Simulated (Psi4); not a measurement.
# One shape, several levels: [Se2]2− ([Se2]2-)

Wanted: a comparison of 6 runs (HF/STO-3G, HF/pcseg-2, HF/aug-cc-pVTZ, B3LYP/6-31G*, M06-2X/6-311G**) of [Se2]2− ([Se2]2-). 

Program for the calculation: Psi4 1.11.

6 further runs of the same task are left out: 4 that didn't finish, 2 set aside as unsound or not needed.

## (1) Starting point

The species is [Se2]2− (2 atoms), meant as a singlet with charge -2. The shape comes from GFN2-xTB, which is rough for such elements, and wasn't checked as a minimum.

Bond lengths: Se1–Se2 2.382 Å.

## (2) A single-point energy at HF/STO-3G (run 1)

Contents of job.json:

```json
{
 "schema_name": "qcschema_input",
 "schema_version": 1,
 "molecule": {
  "schema_name": "qcschema_molecule",
  "schema_version": 2,
  "symbols": ["Se", "Se"],
  "geometry": [-1.42596844, 1.73866142, -0.10011769, 1.42596844, -1.73866142, 0.10011769],
  "molecular_charge": -2,
  "molecular_multiplicity": 1,
  "fix_symmetry": "c1",
  "fix_com": true,
  "fix_orientation": true
 },
 "driver": "energy",
 "model": {
  "method": "hf",
  "basis": "STO-3G"
 },
 "keywords": {
  "reference": "rhf",
  "puream": true,
  "e_convergence": 1e-09,
  "d_convergence": 1e-08,
  "scf_type": "pk",
  "scf_properties": ["LOWDIN_CHARGES", "QUADRUPOLE", "WIBERG_LOWDIN_INDICES"]
 }
}
```

Run with:

```sh
$ psi4 --qcschema job.json -n 1 --memory 1600MB
```

stdout:

```text
[...]
  Running in c1 symmetry.
[...]
  Nuclear repulsion =  256.791185377966713
[...]
  Multiplicity = 1
[...]
  Nalpha       = 35
  Nbeta        = 35
[...]
    Number of basis functions: 36
[...]
   @RHF iter   1: -4746.63012975572838   -4.20234e+00   5.73826e-03 ADIIS/DIIS
[...]
   @RHF iter   6: -4746.63775395603716    1.81899e-12   1.94710e-09 DIIS
[...]
  @RHF Final Energy: -4746.63775395603716
   => Energetics <=
    Nuclear Repulsion Energy =            256.7911853779667126
    One-Electron Energy =               -7213.7948362620800253
    Two-Electron Energy =                2210.3658969280759266
    Total Energy =                      -4746.6377539560371588
[...]
 Multipole Moments:
 ------------------------------------------------------------------------------------
     Multipole            Electronic (a.u.)      Nuclear  (a.u.)        Total (a.u.)
 ------------------------------------------------------------------------------------
 L = 1.  Multiply by 2.5417464519 to convert [e a0] to [Debye]
 Dipole X            :          0.0000000            0.0000000            0.0000000
 Dipole Y            :         -0.0000000            0.0000000           -0.0000000
 Dipole Z            :          0.0000000            0.0000000            0.0000000
 Magnitude           :                                                    0.0000000
 L = 2.  Multiply by 1.3450342976 to convert [e a0^2] to [Debye ang]
 Quadrupole XX       :       -170.5607878          138.2702474          -32.2905404
 Quadrupole XY       :        173.8801061         -168.5907893            5.2893168
[...]
```

The result, in JSON:

```text
{
 "driver": "energy",
 "model": {
  "method": "hf",
  "basis": "STO-3G"
 },
 "success": true,
 "return_result": -4746.637753956037,
 "properties": {
  "calcinfo_nbasis": 36,
  "calcinfo_nmo": 36,
  "calcinfo_nalpha": 35,
  "calcinfo_nbeta": 35,
  "calcinfo_natom": 2,
  "nuclear_repulsion_energy": 256.7911853779667,
  "return_energy": -4746.637753956037,
  "scf_one_electron_energy": -7213.79483626208,
  "scf_two_electron_energy": 2210.365896928076,
  "scf_dipole_moment": [4.3076653355456074e-14, -1.0969003483296547e-13, 1.3877787807814457e-16],
  "scf_total_energy": -4746.637753956037,
  "scf_iterations": 6
 }
}
```

Wall time 1.2 s (1 thread of INTEL XEON PLATINUM 8581C at 2.30GHz (Emerald Rapids), shared host); peak memory 0.2 GiB.

## (3) A single-point energy at HF/pcseg-2 (run 2)

Contents of input.in:

```
memory 1600 mb

molecule {
  -2 1
  Se    -0.754590     0.920060    -0.052980
  Se     0.754590    -0.920060     0.052980
  symmetry c1
}

set globals {
  basis pcseg-2
  puream true
  e_convergence 1e-09
  d_convergence 1e-08
  scf_type pk
}

e_tot, wfn = energy('scf', return_wfn=True)
oeprop(wfn, 'MAYER_INDICES', 'WIBERG_LOWDIN_INDICES', 'MULLIKEN_CHARGES')
```

Run with:

```sh
$ psi4 -n 1 input.in input.out
```

input.out:

```text
[...]
  Running in c1 symmetry.
[...]
  Nuclear repulsion =  256.791185682603441
[...]
  Multiplicity = 1
[...]
  Nalpha       = 35
  Nbeta        = 35
[...]
    Number of basis functions: 86
[...]
   @RHF iter   1: -4798.58234213497872   -5.29013e+00   2.37447e-02 ADIIS/DIIS
[...]
   @RHF iter   9: -4799.61873171793832   -4.91127e-11   6.82156e-09 DIIS
[...]
  @RHF Final Energy: -4799.61873171793832
   => Energetics <=
    Nuclear Repulsion Energy =            256.7911856826034409
    One-Electron Energy =               -7235.3127757520842351
    Two-Electron Energy =                2178.9028583515432729
    Total Energy =                      -4799.6187317179374077
[...]
 Multipole Moments:
 ------------------------------------------------------------------------------------
     Multipole            Electronic (a.u.)      Nuclear  (a.u.)        Total (a.u.)
 ------------------------------------------------------------------------------------
 L = 1.  Multiply by 2.5417464519 to convert [e a0] to [Debye]
 Dipole X            :          0.0000000            0.0000000            0.0000000
 Dipole Y            :         -0.0000000            0.0000000           -0.0000000
 Dipole Z            :         -0.0000000            0.0000000           -0.0000000
 Magnitude           :                                                    0.0000000
[...]
  Mulliken Charges: (a.u.)
   Center  Symbol    Alpha    Beta     Spin     Total
       1    SE    17.50000 17.50000  0.00000 -1.00000
       2    SE    17.50000 17.50000  0.00000 -1.00000
   Total alpha = 35.00000, Total beta = 35.00000, Total charge = -2.00000
  Mayer Bond Indices:
[...]
```

Run time: 3.6 s. Hardware: 1 thread of INTEL XEON PLATINUM 8581C at 2.30GHz (Emerald Rapids), shared host; peak memory 0.38 GiB.

Runs 3 to 5 aren't shown in full; the table further down has their settings and results.

## (4) Energy and gradient at M06-2X/6-311G(d,p) (run 6)

Contents of input.dat:

```
memory 1.6 GB

molecule system {
  -2 1
  Se    -1.42596844     1.73866142    -0.10011769
  Se     1.42596844    -1.73866142     0.10011769
  units au
  symmetry c1
  no_reorient
  no_com
}

set globals {
  basis                6-311G**
  reference            rks
  puream               true
  e_convergence        1e-09
  d_convergence        1e-08
  scf_type             pk
  dft_radial_points    99
  dft_spherical_points 590
}

e, wfn = gradient('m06-2x', return_wfn=True)
oeprop(wfn, 'MAYER_INDICES', 'WIBERG_LOWDIN_INDICES', 'QUADRUPOLE', title='M06-2X')
print_variables()
```

Run with:

```sh
$ psi4 input.dat output.dat -n 1
```

output.dat:

```text
[...]
  Running in c1 symmetry.
[...]
  Nuclear repulsion =  256.791185377966713
[...]
  Multiplicity = 1
[...]
  Nalpha       = 35
  Nbeta        = 35
[...]
    Number of basis functions: 88
[...]
   @RKS iter   1: -4801.14447032734915   -3.94863e+00   4.41951e-02 ADIIS/DIIS
[...]
   @RKS iter   9: -4803.03588679690893   -6.91216e-11   6.76489e-09 DIIS
[...]
  @RKS Final Energy: -4803.03588679690893
   => Energetics <=
    Nuclear Repulsion Energy =            256.7911853779667126
    One-Electron Energy =               -7233.2179934902305831
    Two-Electron Energy =                2255.7909239451892063
    DFT Exchange-Correlation Energy =     -82.4000026298347166
    Empirical Dispersion Energy =           0.0000000000000000
    VV10 Nonlocal Energy =                  0.0000000000000000
    Total Energy =                      -4803.0358867969089260
[...]
  -Total Gradient:
     Atom            X                  Y                   Z
    ------   -----------------  -----------------  -----------------
       1        0.012630120856    -0.015399712393     0.000886764727
       2       -0.012630120855     0.015399712393    -0.000886764727
[...]
```

Run time: 7.5 s. Hardware: 1 thread of INTEL XEON PLATINUM 8581C at 2.30GHz (Emerald Rapids), shared host; peak memory 0.76 GiB.

## (5) Overview of the runs

| run | level | integrals | integral approximation | energy (Eh) | HOMO energy (eV) | LUMO energy (eV) | HOMO–LUMO gap (eV) | wall time |
| --- | --- | --- | --- | --- | --- | --- | --- | --- |
| 1 | HF/STO-3G | pk | none | -4746.637754 | 10.10 | 23.51 | 13.41 | 1.2 s |
| 2 | HF/pcseg-2 | pk | none | -4799.618732 | 3.49 | 12.25 | 8.76 | 3.6 s |
| 3 | HF/aug-cc-pVTZ (density fitting) | df | program's default | -4799.696944 | 2.68 | 7.06 | 4.38 | 5.7 s |
| 4 | B3LYP/6-31G* (spherical functions) | pk | none | -4802.496132 | 6.43 | 9.79 | 3.37 | 3.3 s |
| 5 | B3LYP/6-31G* (Cartesian functions) | pk | none | -4802.512525 | 6.40 | 9.77 | 3.36 | 3.6 s |
| 6 | M06-2X/6-311G** | pk | none | -4803.035887 | 4.94 | 10.43 | 5.50 | 7.5 s |

## (6) Outcome

| quantity | value |
| --- | --- |
| run 6: total energy | -4803.03589 Eh |
| run 6: HOMO energy | 4.94 eV |
| run 6: LUMO energy | 10.43 eV |
| run 6: HOMO–LUMO gap (to an unbound level, set by the basis) | 5.50 eV |
| run 6: largest force on an atom | 1.025 eV/Å |

**Reading.** The HOMO–LUMO gap runs from 3.36 eV (B3LYP/6-31G*) to 13.41 eV (HF/STO-3G). The two ends differ in method and basis. The empty levels of an anion lie above zero and hang on the basis. Totals of different functionals can't be ranked against each other. In runs 1, 2, 3, 4, 5, 6 the HOMO lies above zero, so the outermost electron may be held by the basis alone. In run 1 the basis is minimal, so the values are rough. All runs together took 25 s, the longest 7.5 s.
